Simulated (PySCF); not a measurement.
# DyF6 (-3): ligand-field states

What do calculations give for the ligand-field states of DyF6 (-3)?

Programs: PySCF 2.14.0, with routines of our own; each step states its level. All values are computed. Atoms count from 0.

### 1 The system as given

7 atoms, charge -3, states of the metal's open shell are computed; geometry from: model geometry, bond lengths from ionic radii.

### 2 Ligand-field states: state-averaged CASSCF in water

Job settings and geometry (Å):

```
{"job": {"kind": "lf", "basis": {"metal": "x2c-TZVPall", "ligand": "x2c-SVPall"}, "nevpt": false, "solvent": "water", "roots": {"6": 21, "4": 128, "2": 130}}, "charge": -3, "metal": "Dy", "open_shell": "f9"}
Dy     0.000000     0.000000     0.000000
F      0.000000     0.000000     2.212000
F      0.000000     0.000000    -2.212000
F      2.212000     0.000000     0.000000
F     -2.212000     0.000000     0.000000
F      0.000000     2.212000     0.000000
F     -0.000000    -2.212000     0.000000
```

Method: state-averaged CASSCF of the metal f shell, state-interaction spin-orbit coupling.

Command:

```console
$ OMP_NUM_THREADS=1 python lf_run.py task.json out
```

The driver reads the jobs from task.json and runs them one after another.

Output:

```text
basis functions 188, electrons 123, active (9e, 7o)
stage 1: DIIS on the effective Fock matrix, level shift 0.30
cycle   1  E = -12702.2523074110  dE = -1.270e+04  max|g| = 8.792e+00
cycle   2  E = -12537.4291967175  dE =  1.648e+02  max|g| = 1.635e+01
cycle   3  E = -12215.4317431364  dE =  3.220e+02  max|g| = 2.337e+01
cycle   4  E = -12681.7654714571  dE = -4.663e+02  max|g| = 1.053e+01
cycle   5  E = -12705.1905013604  dE = -2.343e+01  max|g| = 8.087e+00
cycle   6  E = -12746.2928563972  dE = -4.110e+01  max|g| = 2.822e+00
cycle   7  E = -12748.7562437112  dE = -2.463e+00  max|g| = 1.342e+00
cycle   8  E = -12750.3129598072  dE = -1.557e+00  max|g| = 5.944e-01
cycle   9  E = -12750.4592515660  dE = -1.463e-01  max|g| = 1.441e-01
cycle  10  E = -12750.3893279953  dE =  6.992e-02  max|g| = 3.299e-01
cycle  11  E = -12750.3860700730  dE =  3.258e-03  max|g| = 3.778e-01
cycle  12  E = -12750.4101585197  dE = -2.409e-02  max|g| = 3.322e-01
cycle  13  E = -12750.4099549161  dE =  2.036e-04  max|g| = 1.908e-01
cycle  14  E = -12750.4130096705  dE = -3.055e-03  max|g| = 2.905e-01
cycle  15  E = -12750.4291688034  dE = -1.616e-02  max|g| = 2.778e-01
stage 2: quasi-Newton rotations from the point of smallest gradient
cycle  17  E = -12750.4792159709  dE = -1.996e-02  max|g| = 2.091e-01
cycle  18  E = -12750.4930291463  dE = -1.381e-02  max|g| = 3.483e-02
cycle  19  E = -12750.4932899160  dE = -2.608e-04  max|g| = 3.838e-03
cycle  20  E = -12750.4933126684  dE = -2.275e-05  max|g| = 1.309e-03
cycle  21  E = -12750.4933144446  dE = -1.776e-06  max|g| = 3.829e-04
cycle  22  E = -12750.4933146403  dE = -1.957e-07  max|g| = 1.380e-04
cycle  23  E = -12750.4933146519  dE = -1.164e-08  max|g| = 1.474e-05
cycle  24  E = -12750.4933146524  dE = -4.566e-10  max|g| = 2.980e-06
converged average energy = -12750.4933146524

 mult deg   label        CASSCF/cm-1   NEVPT2/cm-1
   6   3   6T1u                0.0
   6   3   6T2u              390.1
   6   2   6Eu               670.9
   6   3   6T1u              752.4
   6   3   6T1u             7678.7
   6   3   6T2u             7945.1
   6   1   6A2u             8161.7
   4   2   4Eu             24738.4
   4   3   4T2u            24752.2
   4   1   4A2u            24832.1
   4   3   4T2u            24842.6
   4   3   4T1u            24867.5
   4   3   4T1u            25019.0
   4   3   4T2u            25112.1
   4   1   4A1u            25212.0
   4   3   4T1u            25318.1
   4   3   4T2u            25373.7
   4   2   4Eu             25486.4
   4   3   4T1u            25508.4
   4   1   4A1u            25527.6
   4   1   4A2u            25593.0
   4   3   4T1u            25640.8
   4   3   4T2u            25664.3
   4   1   4A2u            25922.2
   4   1   4A1u            26425.0
   4   2   4Eu             26441.7
   4   3   4T1u            26451.0
   4   3   4T2u            26526.5
   4   1   4A2u            29755.4
   4   3   4T2u            29773.4
   4   3   4T1u            29779.4
   4   2   4Eu             29826.0
   4   3   4T1u            29832.5
   4   3   4T2u            29844.6
   4   3   4T2u            31054.6
   4   2   4Eu             31077.4
   4   3   4T1u            31117.8
   4   3   4T2u            31235.6
   4   2   4Eu             31369.6
   4   3   4T1u            31379.4
   4   1   4A1u            31395.1
   4   2   4Eu             32880.6
   4   3   4T2u            33218.0
   4   3   4T2u            34546.0
   4   3   4T1u            34578.4
   4   3   4T1u            34616.6
   4   2   4Eu             34628.2
   6   3   6T1u            34962.2
   2   2   2Eu             37018.4
   2   3   2T1u            37029.7
   2   1   2A1u            37057.7
   2   3   2T1u            37389.2
   2   3   2T2u            37431.1
   2   2   2Eu             37537.9
   2   3   2T2u            37543.0
   4   3   4T1u            37598.3
   4   3   4T2u            37750.7
   4   1   4A1u            38032.9
   4   2   4Eu             38117.6
   4   3   4T1u            38260.2

spin-orbit levels / cm-1
      0.00  x2  6T1u 0.64 6T2u 0.30
     44.43  x4  6T1u 0.56 6T2u 0.36
    216.24  x2  6T1u 0.50 6Eu 0.28 6T1u 0.14
    440.74  x4  6T2u 0.36 6T1u 0.29 6Eu 0.28
    538.55  x4  6T1u 0.58 6Eu 0.22 6T2u 0.15
   3652.71  x4  6T2u 0.36 6T1u 0.34 6Eu 0.16
   3663.36  x2  6T1u 0.42 6Eu 0.25 6T1u 0.20
   3748.95  x2  6T1u 0.45 6T1u 0.34 6T2u 0.18
   3788.35  x4  6T1u 0.42 6T2u 0.27 6T1u 0.22
   3842.65  x2  6Eu 0.50 6T2u 0.34 6T1u 0.07
   6174.24  x2  6T2u 0.41 6T1u 0.20 6Eu 0.18
   6176.59  x4  6T1u 0.30 6T1u 0.25 6T2u 0.23
   6192.82  x2  6T1u 0.48 6T1u 0.41 6Eu 0.06
   6249.69  x4  6T2u 0.34 6Eu 0.22 6T1u 0.22
   8053.98  x4  6T2u 0.31 6T1u 0.31 6T1u 0.18
   8099.28  x4  6T1u 0.34 6T1u 0.30 6Eu 0.21
   8220.39  x2  6T2u 0.45 6T1u 0.33 6Eu 0.15
   9555.08  x4  6T1u 0.38 6Eu 0.24 6T1u 0.23
   9570.16  x2  6T2u 0.51 6T1u 0.20 6T1u 0.16
   9690.96  x2  6T2u 0.41 6T1u 0.33 6Eu 0.12
```

Wall time 25 s (1 thread of AMD EPYC 9R14, shared host); peak memory 0.59 GiB.

Key values:

```
             quantity      value
spin-orbit constant ζ  1938 cm⁻¹
```

Powder susceptibility:

```
T (K)  χT (cm³ K/mol)  μ(eff)
    2           4.703    6.13
    5           5.602    6.69
   10           7.094    7.53
   20           9.613    8.77
   30          11.040    9.40
   50          12.181    9.87
   75          12.700   10.08
  100          12.972   10.19
  150          13.293   10.31
  200          13.491   10.39
  250          13.624   10.44
  300          13.716   10.47
```

### 3 Ligand-field states: state-averaged CASSCF (axial bond length × 0.9) in water

Job settings and geometry (Å):

```
{"job": {"kind": "lf", "basis": {"metal": "x2c-TZVPall", "ligand": "x2c-SVPall"}, "nevpt": false, "solvent": "water", "roots": {"6": 21, "4": 128, "2": 130}, "reuse": true}, "charge": -3, "metal": "Dy", "open_shell": "f9"}
Dy     0.000000     0.000000     0.000000
F      0.000000     0.000000     1.990800
F      0.000000     0.000000    -1.990800
F      2.212000     0.000000     0.000000
F     -2.212000     0.000000     0.000000
F      0.000000     2.212000     0.000000
F     -0.000000    -2.212000     0.000000
```

Level: state-averaged CASSCF of the metal f shell, state-interaction spin-orbit coupling.

Output:

```text
basis functions 188, electrons 123, active (9e, 7o)
start from the orbitals of the previous structure
stage 1: DIIS on the effective Fock matrix, level shift 0.30
cycle   1  E = -12748.8044615766  dE = -1.275e+04  max|g| = 1.900e+01
cycle   2  E = -12750.3745168903  dE = -1.570e+00  max|g| = 4.374e-01
cycle   3  E = -12750.4111931803  dE = -3.668e-02  max|g| = 1.596e-01
cycle   4  E = -12750.3612263365  dE =  4.997e-02  max|g| = 2.782e-01
cycle   5  E = -12750.3897805646  dE = -2.855e-02  max|g| = 2.685e-01
cycle   6  E = -12750.4373705515  dE = -4.759e-02  max|g| = 1.819e-01
cycle   7  E = -12750.4381579559  dE = -7.874e-04  max|g| = 1.102e-01
cycle   8  E = -12750.4484859300  dE = -1.033e-02  max|g| = 6.898e-02
cycle   9  E = -12750.4574578349  dE = -8.972e-03  max|g| = 6.670e-02
cycle  10  E = -12750.4603777027  dE = -2.920e-03  max|g| = 4.695e-02
cycle  11  E = -12750.4611445915  dE = -7.669e-04  max|g| = 5.627e-02
cycle  12  E = -12750.4621150597  dE = -9.705e-04  max|g| = 4.840e-02
cycle  13  E = -12750.4623602109  dE = -2.452e-04  max|g| = 3.917e-02
cycle  14  E = -12750.4620864478  dE =  2.738e-04  max|g| = 3.537e-02
cycle  15  E = -12750.4619197567  dE =  1.667e-04  max|g| = 3.475e-02
stage 2: quasi-Newton rotations from the point of smallest gradient
cycle  17  E = -12750.4646837124  dE = -2.764e-03  max|g| = 1.021e-02
cycle  18  E = -12750.4647345489  dE = -5.084e-05  max|g| = 1.122e-02
cycle  19  E = -12750.4647775735  dE = -4.302e-05  max|g| = 8.976e-04
cycle  20  E = -12750.4647778732  dE = -2.997e-07  max|g| = 1.949e-04
cycle  21  E = -12750.4647779258  dE = -5.257e-08  max|g| = 6.517e-05
cycle  22  E = -12750.4647779279  dE = -2.150e-09  max|g| = 9.906e-06
converged average energy = -12750.4647779279

 mult deg   label        CASSCF/cm-1   NEVPT2/cm-1
   6   2   6Eu                 0.0
   6   1   6A2u              404.5
   6   2   6Eu               795.5
   6   1   6A1u              923.9
   6   1   6A2u             1011.2
   6   1   6B2u             1149.5
   6   2   6Eu              1402.7
   6   1   6B1u             1408.8
   6   1   6A2u             7916.0
   6   2   6Eu              8142.5
   6   2   6Eu              8389.5
   6   1   6B2u             8469.5
   6   1   6B1u             8699.7
   4   1   4B2u            24728.1
   4   1   4B1u            24739.8
   4   1   4B2u            24856.4
   4   2   4Eu             24917.8
   4   2   4Eu             25064.2
   4   1   4A2u            25070.4
   4   1   4B1u            25070.9
   4   1   4A1u            25128.5
   4   2   4Eu             25140.0
   4   1   4A2u            25224.8
   4   2   4Eu             25356.6
   4   2   4Eu             25381.4
   4   1   4B2u            25468.9
   4   1   4A1u            25571.5
   4   2   4Eu             25604.6
   4   2   4Eu             25719.2
   4   1   4B1u            25738.3
   4   1   4A2u            25744.3
   4   1   4A1u            25837.9
   4   1   4B2u            25855.9
   4   1   4A2u            25894.6
   4   2   4Eu             25918.8
   4   2   4Eu             26012.3
   4   1   4B1u            26036.3
   4   1   4B2u            26125.6
   4   2   4T1u            26136.0
   4   2   4Eu             26218.6
   4   1   4B1u            26366.7
   4   1   4A1u            26590.7
   4   1   4A2u            26613.7
   4   2   4Eu             26872.3
   4   1   4A1u            26939.3
   4   2   4Eu             26979.0
   4   1   4B1u            27060.8
   4   1   4B2u            27226.8
   4   1   4B2u            29976.6
   4   1   4B1u            29977.0
   4   1   4A2u            30134.8
   4   2   4Eu             30143.8
   4   2   4Eu             30160.1
   4   2   4Eu             30185.0
   4   1   4B1u            30247.0
   4   1   4B2u            30277.4
   4   2   4T1u            30297.0
   4   2   4Eu             30302.7
   4   2   4Eu             31383.2
   4   1   4A1u            31419.5

spin-orbit levels / cm-1
      0.00  x2  6Eu 0.91 6Eu 0.03
    485.50  x2  6Eu 0.43 6A1u 0.23 6A2u 0.15
    635.39  x2  6Eu 0.40 6A2u 0.36 6B2u 0.09
    690.77  x2  6Eu 0.29 6A2u 0.27 6Eu 0.12
    978.66  x2  6Eu 0.23 6Eu 0.20 6A1u 0.18
   1071.92  x2  6Eu 0.26 6Eu 0.20 6B1u 0.19
   1151.48  x2  6Eu 0.32 6B2u 0.18 6B1u 0.16
   1202.71  x2  6Eu 0.39 6B1u 0.18 6A2u 0.17
   3776.43  x2  6Eu 0.50 6A1u 0.22 6A2u 0.15
   4092.13  x2  6Eu 0.48 6Eu 0.38 6Eu 0.08
   4251.32  x2  6B2u 0.27 6Eu 0.24 6A1u 0.19
   4300.75  x2  6Eu 0.28 6A2u 0.19 6Eu 0.16
   4316.65  x2  6A2u 0.29 6Eu 0.27 6B1u 0.15
   4400.18  x2  6Eu 0.25 6B2u 0.19 6A2u 0.18
   4429.64  x2  6Eu 0.45 6B1u 0.26 6A1u 0.09
   6511.91  x2  6Eu 0.28 6A1u 0.21 6Eu 0.20
   6540.13  x2  6Eu 0.43 6Eu 0.22 6B2u 0.15
   6599.61  x2  6Eu 0.29 6Eu 0.25 6A1u 0.11
   6694.97  x2  6A2u 0.29 6A2u 0.18 6A1u 0.16
   6834.45  x2  6Eu 0.50 6Eu 0.31 6A1u 0.05
   6959.65  x2  6B1u 0.26 6B2u 0.23 6Eu 0.16
   8435.15  x2  6Eu 0.41 6B1u 0.12 6B2u 0.12
   8470.11  x2  6Eu 0.22 6Eu 0.21 6A2u 0.15
   8472.00  x2  6Eu 0.25 6Eu 0.22 6A1u 0.20
   8653.60  x2  6Eu 0.26 6A2u 0.16 6A2u 0.15
   8866.65  x2  6Eu 0.29 6Eu 0.24 6B2u 0.16
   9885.41  x2  6Eu 0.44 6Eu 0.13 6B1u 0.13
   9953.73  x2  6Eu 0.24 6Eu 0.18 6A1u 0.16
  10061.79  x2  6Eu 0.31 6A2u 0.19 6A1u 0.15
  10312.22  x2  6Eu 0.24 6Eu 0.22 6B2u 0.16
```

Run time: 19 s. Hardware: 1 thread of AMD EPYC 9R14, shared host; peak memory 0.6 GiB.

Key values:

```
             quantity      value
spin-orbit constant ζ  1934 cm⁻¹
```

Powder susceptibility:

```
T (K)  χT (cm³ K/mol)  μ(eff)
    2          12.269    9.90
   20          12.363    9.94
  100          12.774   10.11
  300          13.461   10.38
```

### 4 Ligand-field states: state-averaged CASSCF (axial bond length × 0.95) in water

Settings changed since step 3:

```diff
@@ -2,4 +2,4 @@
 Dy     0.000000     0.000000     0.000000
-F      0.000000     0.000000     1.990800
-F      0.000000     0.000000    -1.990800
+F      0.000000     0.000000     2.101400
+F      0.000000     0.000000    -2.101400
 F      2.212000     0.000000     0.000000
```

With the program's defaults for keys left out, this is: state-averaged CASSCF of the metal f shell, state-interaction spin-orbit coupling.

Output:

```text
basis functions 188, electrons 123, active (9e, 7o)
start from the orbitals of the previous structure
stage 1: DIIS on the effective Fock matrix, level shift 0.30
cycle   1  E = -12749.9311585246  dE = -1.275e+04  max|g| = 1.201e+01
cycle   2  E = -12750.4623202240  dE = -5.312e-01  max|g| = 2.850e-01
cycle   3  E = -12750.4788716897  dE = -1.655e-02  max|g| = 8.514e-02
cycle   4  E = -12750.4575238135  dE =  2.135e-02  max|g| = 1.699e-01
cycle   5  E = -12750.4834118046  dE = -2.589e-02  max|g| = 7.370e-02
cycle   6  E = -12750.4837459838  dE = -3.342e-04  max|g| = 3.145e-02
cycle   7  E = -12750.4847628094  dE = -1.017e-03  max|g| = 3.858e-02
cycle   8  E = -12750.4854723325  dE = -7.095e-04  max|g| = 2.475e-02
cycle   9  E = -12750.4847773766  dE =  6.950e-04  max|g| = 2.977e-02
cycle  10  E = -12750.4828533081  dE =  1.924e-03  max|g| = 5.932e-02
cycle  11  E = -12750.4763538435  dE =  6.499e-03  max|g| = 1.189e-01
cycle  12  E = -12750.4596659619  dE =  1.669e-02  max|g| = 2.058e-01
cycle  13  E = -12750.4109679077  dE =  4.870e-02  max|g| = 3.550e-01
cycle  14  E = -12750.3023508358  dE =  1.086e-01  max|g| = 5.388e-01
cycle  15  E = -12750.1237211146  dE =  1.786e-01  max|g| = 6.883e-01
stage 2: quasi-Newton rotations from the point of smallest gradient
cycle  17  E = -12750.4874364808  dE = -1.964e-03  max|g| = 4.953e-03
cycle  18  E = -12750.4874697788  dE = -3.330e-05  max|g| = 4.959e-03
cycle  19  E = -12750.4874773798  dE = -7.601e-06  max|g| = 1.229e-03
cycle  20  E = -12750.4874785495  dE = -1.170e-06  max|g| = 1.641e-04
cycle  21  E = -12750.4874785685  dE = -1.897e-08  max|g| = 7.667e-05
cycle  22  E = -12750.4874785745  dE = -5.959e-09  max|g| = 4.906e-06
converged average energy = -12750.4874785745

 mult deg   label        CASSCF/cm-1   NEVPT2/cm-1
   6   2   6Eu                 0.0
   6   1   6A2u              165.7
   6   2   6Eu               515.8
   6   1   6B2u              691.6
   6   1   6A1u              742.8
   6   1   6A2u              831.7
   6   1   6B1u              962.5
   6   2   6Eu               996.2
   6   1   6A2u             7750.2
   6   2   6Eu              7847.0
   6   2   6Eu              8103.0
   6   1   6B2u             8132.0
   6   1   6B1u             8354.3
   4   1   4B2u            24727.8
   4   1   4B1u            24728.7
   4   1   4B2u            24848.2
   4   2   4Eu             24862.5
   4   1   4A1u            24892.7
   4   2   4Eu             24904.5
   4   1   4B1u            24944.9
   4   2   4Eu             24968.2
   4   1   4A2u            24996.9
   4   1   4A2u            25027.3
   4   2   4Eu             25139.6
   4   2   4Eu             25199.3
   4   1   4B2u            25238.9
   4   1   4A1u            25351.6
   4   2   4Eu             25427.0
   4   1   4A2u            25471.8
   4   2   4Eu             25518.2
   4   1   4B2u            25546.3
   4   1   4B1u            25552.4
   4   1   4A1u            25617.2
   4   2   4Eu             25624.0
   4   1   4A2u            25722.7
   4   1   4B1u            25750.8
   4   1   4A1u            25752.9
   4   1   4A2u            25755.2
   4   2   4Eu             25774.2
   4   1   4B2u            25835.0
   4   2   4Eu             25873.0
   4   1   4B1u            26105.6
   4   1   4A1u            26469.3
   4   1   4A2u            26487.5
   4   2   4Eu             26614.0
   4   1   4A1u            26626.5
   4   1   4B1u            26645.8
   4   2   4Eu             26673.0
   4   1   4B2u            26787.2
   4   1   4B1u            29846.2
   4   1   4B2u            29846.8
   4   3   4T1u            29910.3
   4   2   4Eu             29922.4
   4   2   4Eu             29948.5
   4   1   4B1u            29962.5
   4   1   4B2u            29995.3
   4   1   4A1u            29999.7
   4   1   4A2u            30003.2
   4   2   4Eu             30006.3
   4   2   4Eu             31165.8

spin-orbit levels / cm-1
      0.00  x2  6Eu 0.83 6Eu 0.11
    294.20  x2  6Eu 0.35 6A2u 0.35 6Eu 0.11
    301.08  x2  6Eu 0.30 6A2u 0.20 6B2u 0.15
    383.04  x2  6Eu 0.25 6A2u 0.19 6A1u 0.16
    650.76  x2  6Eu 0.28 6Eu 0.16 6A1u 0.14
    739.47  x2  6Eu 0.30 6B1u 0.19 6B2u 0.19
    749.70  x2  6Eu 0.30 6A2u 0.24 6Eu 0.17
    816.62  x2  6Eu 0.42 6B1u 0.17 6A2u 0.16
   3688.40  x2  6Eu 0.47 6A1u 0.20 6A2u 0.14
   3884.45  x2  6Eu 0.39 6Eu 0.29 6Eu 0.18
   3930.11  x2  6B2u 0.25 6Eu 0.21 6Eu 0.21
   3955.50  x2  6Eu 0.29 6A2u 0.27 6B1u 0.16
   4004.85  x2  6A2u 0.25 6Eu 0.17 6B2u 0.14
   4042.70  x2  6Eu 0.29 6A2u 0.19 6B2u 0.17
   4078.86  x2  6Eu 0.36 6B1u 0.26 6A1u 0.18
   6324.11  x2  6Eu 0.31 6A1u 0.19 6A2u 0.19
   6327.48  x2  6Eu 0.38 6Eu 0.25 6B2u 0.13
   6359.95  x2  6Eu 0.29 6Eu 0.20 6A1u 0.12
   6406.33  x2  6A2u 0.28 6A2u 0.18 6A1u 0.16
   6482.71  x2  6Eu 0.44 6Eu 0.32 6Eu 0.10
   6551.24  x2  6B1u 0.26 6B2u 0.23 6Eu 0.16
   8223.59  x2  6Eu 0.37 6Eu 0.16 6Eu 0.14
   8238.42  x2  6Eu 0.23 6Eu 0.16 6A2u 0.16
   8249.09  x2  6Eu 0.26 6Eu 0.23 6A1u 0.18
   8340.71  x2  6Eu 0.20 6A2u 0.15 6A2u 0.14
   8479.88  x2  6Eu 0.28 6Eu 0.25 6B2u 0.17
   9702.65  x2  6Eu 0.37 6B1u 0.14 6Eu 0.14
   9726.55  x2  6Eu 0.24 6Eu 0.20 6A1u 0.16
   9785.11  x2  6Eu 0.31 6A2u 0.17 6A2u 0.14
   9941.42  x2  6Eu 0.24 6Eu 0.24 6B2u 0.16
```

Wall time 19 s (1 thread of AMD EPYC 9R14, shared host); peak memory 0.59 GiB.

In short:

```
             quantity      value
spin-orbit constant ζ  1936 cm⁻¹
```

Powder susceptibility:

```
T (K)  χT (cm³ K/mol)  μ(eff)
    2          12.125    9.85
   20          12.268    9.90
  100          12.872   10.15
  300          13.619   10.44
```

(Part 1 of 2 ends here.)
